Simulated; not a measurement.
# Alloy of GeC and SnC (30 of 32 Ge sites exchanged), 64 atoms

How does this alloy cell relax, and what gap do PBEsol and HSE06 give?

Program: an electronic-structure code, PAW, plane waves. These are calculated values, not measurements.

### 1 The starting cell

64 atoms (30 Sn, 32 C, 2 Ge); a = 10.012 Å, b = 10.012 Å, c = 10.012 Å, α = 90.00°, β = 90.00°, γ = 90.00°. All atoms were shaken off their sites by about 0.02 Å along each axis.

The runs, in order: (2) PBEsol cell relaxation at the single k point (¼, ¼, ¼), on 7 threads of Arm Neoverse-V2; (3) HSE06 single point at the Γ point alone, on 7 threads of Arm Neoverse-V2.

### 2 PBEsol relaxation of the cell and the positions

File in.yaml:

```yaml
crystal:
  lattice:
    - [10.011670, 0.000000, 0.000000]
    - [0.000000, 10.011670, 0.000000]
    - [0.000000, 0.000000, 10.011670]
  atoms:
    - { symbol: Sn, position: [0.000215, 0.000692, 0.996936] }
    - { symbol: Sn, position: [0.000363, 0.001714, 0.495691] }
    - { symbol: Sn, position: [0.997789, 0.498854, 0.001310] }
    - { symbol: Sn, position: [0.001989, 0.495773, 0.496202] }
    - { symbol: Sn, position: [0.503053, 0.999651, 0.000801] }
    - { symbol: Sn, position: [0.502222, 0.999187, 0.502854] }
    - { symbol: Sn, position: [0.503790, 0.501045, 0.998167] }
    - { symbol: Sn, position: [0.501033, 0.502141, 0.499086] }
    - { symbol: Sn, position: [0.250910, 0.250089, 0.000920] }
    - { symbol: Sn, position: [0.250160, 0.247814, 0.499689] }
    - { symbol: Sn, position: [0.247936, 0.752129, 0.996650] }
    - { symbol: Sn, position: [0.252194, 0.747551, 0.497977] }
    - { symbol: Sn, position: [0.750017, 0.247083, 0.997519] }
    - { symbol: Sn, position: [0.746654, 0.248559, 0.498932] }
    - { symbol: Sn, position: [0.750224, 0.753287, 0.998688] }
    - { symbol: Sn, position: [0.747620, 0.749451, 0.500865] }
    - { symbol: Sn, position: [0.249397, 0.999587, 0.251285] }
    - { symbol: Sn, position: [0.248918, 0.999499, 0.750562] }
    - { symbol: Sn, position: [0.250118, 0.501000, 0.249498] }
    - { symbol: Sn, position: [0.248450, 0.503219, 0.749491] }
    - { symbol: Sn, position: [0.751032, 0.002271, 0.248896] }
    - { symbol: Sn, position: [0.751582, 0.998115, 0.753313] }
    - { symbol: Sn, position: [0.748495, 0.501489, 0.249838] }
    - { symbol: Sn, position: [0.747514, 0.498125, 0.746221] }
    - { symbol: Sn, position: [0.002772, 0.248520, 0.249652] }
    - { symbol: Sn, position: [0.002665, 0.249781, 0.749458] }
    - { symbol: Sn, position: [0.994642, 0.754638, 0.252064] }
    - { symbol: Sn, position: [0.501652, 0.249674, 0.249421] }
    - { symbol: Sn, position: [0.500820, 0.249505, 0.757038] }
    - { symbol: Sn, position: [0.500099, 0.749434, 0.753019] }
    - { symbol: C, position: [0.123139, 0.120843, 0.122115] }
    - { symbol: C, position: [0.120061, 0.123783, 0.623480] }
    - { symbol: C, position: [0.126137, 0.626752, 0.125741] }
    - { symbol: C, position: [0.126998, 0.624390, 0.627801] }
    - { symbol: C, position: [0.627786, 0.125165, 0.126069] }
    - { symbol: C, position: [0.625454, 0.122888, 0.629244] }
    - { symbol: C, position: [0.620717, 0.621949, 0.127240] }
    - { symbol: C, position: [0.623189, 0.627222, 0.626652] }
    - { symbol: C, position: [0.375721, 0.373121, 0.122432] }
    - { symbol: C, position: [0.376649, 0.377166, 0.624109] }
    - { symbol: C, position: [0.375739, 0.877028, 0.127057] }
    - { symbol: C, position: [0.372956, 0.872705, 0.624925] }
    - { symbol: C, position: [0.875541, 0.374351, 0.127272] }
    - { symbol: C, position: [0.876657, 0.373639, 0.624867] }
    - { symbol: C, position: [0.878838, 0.875350, 0.127118] }
    - { symbol: C, position: [0.875867, 0.873646, 0.624555] }
    - { symbol: C, position: [0.376871, 0.126251, 0.379645] }
    - { symbol: C, position: [0.373055, 0.124778, 0.876624] }
    - { symbol: C, position: [0.374658, 0.625563, 0.377020] }
    - { symbol: C, position: [0.375593, 0.624615, 0.879025] }
    - { symbol: C, position: [0.876013, 0.127189, 0.374328] }
    - { symbol: C, position: [0.874130, 0.127978, 0.872938] }
    - { symbol: C, position: [0.873737, 0.628435, 0.374113] }
    - { symbol: C, position: [0.878757, 0.624546, 0.877967] }
    - { symbol: C, position: [0.126099, 0.374318, 0.372426] }
    - { symbol: C, position: [0.123658, 0.375319, 0.874097] }
    - { symbol: C, position: [0.125595, 0.876904, 0.376601] }
    - { symbol: C, position: [0.125413, 0.873766, 0.873533] }
    - { symbol: C, position: [0.624003, 0.376071, 0.373608] }
    - { symbol: C, position: [0.623766, 0.377983, 0.874868] }
    - { symbol: C, position: [0.623754, 0.877219, 0.376017] }
    - { symbol: C, position: [0.628432, 0.875248, 0.876825] }
    - { symbol: Ge, position: [0.003040, 0.749698, 0.747288] }
    - { symbol: Ge, position: [0.502733, 0.749772, 0.246647] }
  symmetry: { detect: false }
kpoints:
  mp_grid: { grid: [1, 1, 1], shift: [0.25, 0.25, 0.25] }
hamiltonian:
  xc: pbesol
scf:
  occupations: { method: fermi_dirac, width: 0.01 }
relax:
  f_tol: 0.03
  max_steps: 80
  escape_saddle: false
  adjacent_minimum: "off"
  cell: { fix: [shape] }
output:
  forces: true
  eigenvalues: true
  populations: true
```

Launch:

```console
$ dft run in.yaml --threads 7 --pin off --max-ram 13300MiB --runs-dir r --events-out ev --progress --plain
```

The log of this run was not kept. Its report gave:

| item | value |
| --- | --- |
| plane waves | 19549 |
| k points | 1 |
| bands | 352 |
| electrons | 576 |
| SCF iterations of the last step | 7 |
| free energy (eV) | -194845.5467 |
| E at zero smearing (eV) | -194845.5467 |
| Fermi energy (eV) | 11.762 |
| largest force (eV/Å) | 0.027 on atom 58 |
| pressure (GPa) | -0.01 |

Wall time 89 s (7 threads of Arm Neoverse-V2, shared host); peak memory 2.3 GiB.

The walk (solves on a freshly chosen basis count as rows, and their energies jump a little):

| accepted step | energy change (eV) | largest force component (eV/Å) | SCF cycles | pressure (GPa) |
| --- | --- | --- | --- | --- |
| 1 | 0.000 | 1.698 | 8 | 0.62 |
| 2 | -1.296 | 0.520 | 6 | -0.45 |
| 3 | -1.564 | 0.062 | 6 | -0.05 |
| 4 | -1.567 | 0.040 | 6 | 0.01 |
| 5 | -1.567 | 0.023 | 6 | 0.00 |
| 6 | -1.567 | 0.023 | 7 | -0.01 |

Largest shifts, less the median shift:

| atom | shift (Å) | dx | dy | dz |
| --- | --- | --- | --- | --- |
| C61 | 0.155 | -0.058 | -0.111 | -0.091 |
| C49 | 0.152 | 0.084 | 0.082 | -0.097 |
| C54 | 0.147 | 0.043 | 0.093 | -0.106 |
| C41 | 0.137 | 0.073 | -0.106 | 0.049 |
| C34 | 0.135 | -0.087 | 0.095 | 0.042 |
| C37 | 0.131 | -0.024 | 0.119 | 0.048 |
| C58 | 0.126 | -0.074 | -0.077 | -0.066 |
| C46 | 0.126 | 0.072 | -0.072 | 0.074 |

|  | before | after | change |
| --- | --- | --- | --- |
| a (Å) | 10.012 | 10.010 | -0.01 % |
| b (Å) | 10.012 | 10.010 | -0.01 % |
| c (Å) | 10.012 | 10.010 | -0.01 % |
| volume (Å³/atom) | 15.680 | 15.673 | -0.04 % |

Bond lengths by pair after relaxation (within a distance cut, which drops stretched bonds):

| pair | count | mean (Å) | spread (Å) | least | most |
| --- | --- | --- | --- | --- | --- |
| C–Ge | 8 | 2.031 | 0.001 | 2.029 | 2.032 |
| C–Sn | 120 | 2.177 | 0.014 | 2.162 | 2.210 |

At the single k point (¼, ¼, ¼) the filled levels end at 10.765 eV and the empty ones begin at 12.755 eV, a spacing of 1.99 eV.

### 3 HSE06 single point

File in.yaml:

```yaml
crystal:
  lattice:
    - [10.010309, 0.000000, 0.000000]
    - [0.000000, 10.010309, 0.000000]
    - [0.000000, 0.000000, 10.010309]
  atoms:
    - { symbol: Sn, position: [0.999802, 0.997274, 0.997774] }
    - { symbol: Sn, position: [0.000687, 0.997307, 0.502375] }
    - { symbol: Sn, position: [0.000754, 0.502931, 0.997856] }
    - { symbol: Sn, position: [0.000052, 0.502899, 0.502437] }
    - { symbol: Sn, position: [0.500683, 0.997308, 0.002381] }
    - { symbol: Sn, position: [0.499798, 0.997275, 0.497781] }
    - { symbol: Sn, position: [0.500052, 0.502910, 0.002444] }
    - { symbol: Sn, position: [0.500759, 0.502932, 0.497852] }
    - { symbol: Sn, position: [0.250303, 0.249765, 0.000146] }
    - { symbol: Sn, position: [0.250318, 0.250508, 0.500175] }
    - { symbol: Sn, position: [0.250214, 0.749692, 0.000060] }
    - { symbol: Sn, position: [0.250222, 0.750712, 0.500113] }
    - { symbol: Sn, position: [0.750314, 0.250507, 0.000177] }
    - { symbol: Sn, position: [0.750300, 0.249756, 0.500145] }
    - { symbol: Sn, position: [0.750220, 0.750716, 0.000115] }
    - { symbol: Sn, position: [0.750211, 0.749691, 0.500054] }
    - { symbol: Sn, position: [0.252506, 0.997309, 0.250557] }
    - { symbol: Sn, position: [0.247910, 0.997278, 0.749674] }
    - { symbol: Sn, position: [0.252593, 0.502906, 0.249905] }
    - { symbol: Sn, position: [0.248008, 0.502927, 0.750601] }
    - { symbol: Sn, position: [0.747907, 0.997268, 0.249671] }
    - { symbol: Sn, position: [0.752507, 0.997305, 0.750559] }
    - { symbol: Sn, position: [0.748000, 0.502929, 0.250603] }
    - { symbol: Sn, position: [0.752592, 0.502910, 0.749904] }
    - { symbol: Sn, position: [0.000195, 0.250129, 0.250029] }
    - { symbol: Sn, position: [0.000249, 0.250110, 0.750107] }
    - { symbol: Sn, position: [0.000219, 0.750034, 0.250068] }
    - { symbol: Sn, position: [0.500246, 0.250106, 0.250110] }
    - { symbol: Sn, position: [0.500198, 0.250132, 0.750037] }
    - { symbol: Sn, position: [0.500217, 0.750040, 0.750070] }
    - { symbol: C, position: [0.125940, 0.122219, 0.124163] }
    - { symbol: C, position: [0.125282, 0.125086, 0.625013] }
    - { symbol: C, position: [0.125380, 0.625340, 0.125097] }
    - { symbol: C, position: [0.117974, 0.633879, 0.632571] }
    - { symbol: C, position: [0.625268, 0.125079, 0.125015] }
    - { symbol: C, position: [0.625927, 0.122216, 0.624167] }
    - { symbol: C, position: [0.617980, 0.633896, 0.132569] }
    - { symbol: C, position: [0.625373, 0.625346, 0.625100] }
    - { symbol: C, position: [0.375185, 0.375164, 0.125046] }
    - { symbol: C, position: [0.374365, 0.377875, 0.624189] }
    - { symbol: C, position: [0.382652, 0.866505, 0.132507] }
    - { symbol: C, position: [0.375192, 0.874810, 0.625090] }
    - { symbol: C, position: [0.874359, 0.377882, 0.124198] }
    - { symbol: C, position: [0.875190, 0.375160, 0.625039] }
    - { symbol: C, position: [0.875202, 0.874796, 0.125084] }
    - { symbol: C, position: [0.882659, 0.866498, 0.632502] }
    - { symbol: C, position: [0.375145, 0.125094, 0.375144] }
    - { symbol: C, position: [0.374324, 0.122221, 0.875776] }
    - { symbol: C, position: [0.382647, 0.633824, 0.367907] }
    - { symbol: C, position: [0.375245, 0.625351, 0.875222] }
    - { symbol: C, position: [0.874326, 0.122224, 0.375769] }
    - { symbol: C, position: [0.875152, 0.125106, 0.875132] }
    - { symbol: C, position: [0.875255, 0.625339, 0.375226] }
    - { symbol: C, position: [0.882647, 0.633831, 0.867917] }
    - { symbol: C, position: [0.126058, 0.377830, 0.375890] }
    - { symbol: C, position: [0.125243, 0.374995, 0.875097] }
    - { symbol: C, position: [0.125131, 0.874720, 0.375011] }
    - { symbol: C, position: [0.117643, 0.866124, 0.867470] }
    - { symbol: C, position: [0.625244, 0.374985, 0.375101] }
    - { symbol: C, position: [0.626054, 0.377843, 0.875890] }
    - { symbol: C, position: [0.617617, 0.866134, 0.367491] }
    - { symbol: C, position: [0.625117, 0.874723, 0.875024] }
    - { symbol: Ge, position: [0.000135, 0.749928, 0.750043] }
    - { symbol: Ge, position: [0.500132, 0.749937, 0.250049] }
kpoints:
  mp_grid: { grid: [1, 1, 1] }
hamiltonian:
  xc: hse06
scf:
  occupations: { method: fermi_dirac, width: 0.01 }
output:
  forces: true
  eigenvalues: true
  populations: true
  eigenstates: { kpoints: [[0, 0, 0]], e_range: [-6.0, 6.0], localisation: true }
```

Launch:

```console
$ dft run in.yaml --threads 7 --pin off --max-ram 13300MiB --runs-dir r --events-out ev --progress --plain
```

The log of this run was not kept. Its report gave:

| item | value |
| --- | --- |
| plane waves | 19549 |
| k points | 1 |
| bands | 352 |
| electrons | 576 |
| SCF iterations | 21 |
| outer exchange loops | 3 |
| free energy (eV) | -197418.0979 |
| E at zero smearing (eV) | -197418.0979 |
| Fermi energy (eV) | 11.558 |
| largest force (eV/Å) | 0.071 on atom 58 |

Wall time 4.7 min (7 threads of Arm Neoverse-V2, shared host); peak memory 6.4 GiB.

Spacing of the frontier levels at the Γ point alone: 1.76 eV (10.677 to 12.432 eV).

The states next to the gap (eigenstates.tsv), from the top filled level:

| level (eV) | spin | filling | atoms sharing it | main element | its share | largest atom |
| --- | --- | --- | --- | --- | --- | --- |
| -0.01 | both | 2.00 | 43.3 | C | 0.84 | – |
| 0.00 | both | 2.00 | 43.1 | C | 0.84 | – |
| 0.00 | both | 2.00 | 43.1 | C | 0.84 | – |
| 1.76 | both | 0.00 | 61.8 | C | 0.54 | – |
| 1.93 | both | 0.00 | 59.6 | Sn | 0.58 | – |
| 1.94 | both | 0.00 | 59.6 | Sn | 0.59 | – |
| 1.94 | both | 0.00 | 59.6 | Sn | 0.59 | – |

Forces by HSE06 reach 0.07 eV/Å at most on these atoms (on C58).

### 4 What came out

| level | time | k points | top filled to lowest empty (eV) |
| --- | --- | --- | --- |
| PBEsol, relaxation | 89 s (7 CPU threads) | (¼, ¼, ¼) | 1.99 |
| HSE06 | 4.7 min (7 CPU threads) | Γ | 1.76 |

| quantity | value |
| --- | --- |
| relaxation | 6 recorded steps, 1.57 eV gained |
| largest shift | 0.15 Å (C61 and others alike) |
| relaxed cell | a = 10.010 Å, b = 10.010 Å, c = 10.010 Å, α = 90.00°, β = 90.00°, γ = 90.00° |
| mean bonds | C–Ge 2.031, C–Sn 2.177 Å |

Relaxation gains 1.57 eV, with shifts up to 0.15 Å (C61 and others alike), while the volume changes by -0.0 %. The mean lengths of the listed bonds run from C–Ge 2.03 Å to C–Sn 2.18 Å. Rows on different k points differ by sampling as well as by level. No spin–orbit coupling is included; with elements this heavy it would shift the edges. With one k point the spacing samples only the states that fold onto it, so it can exceed the gap over the zone.
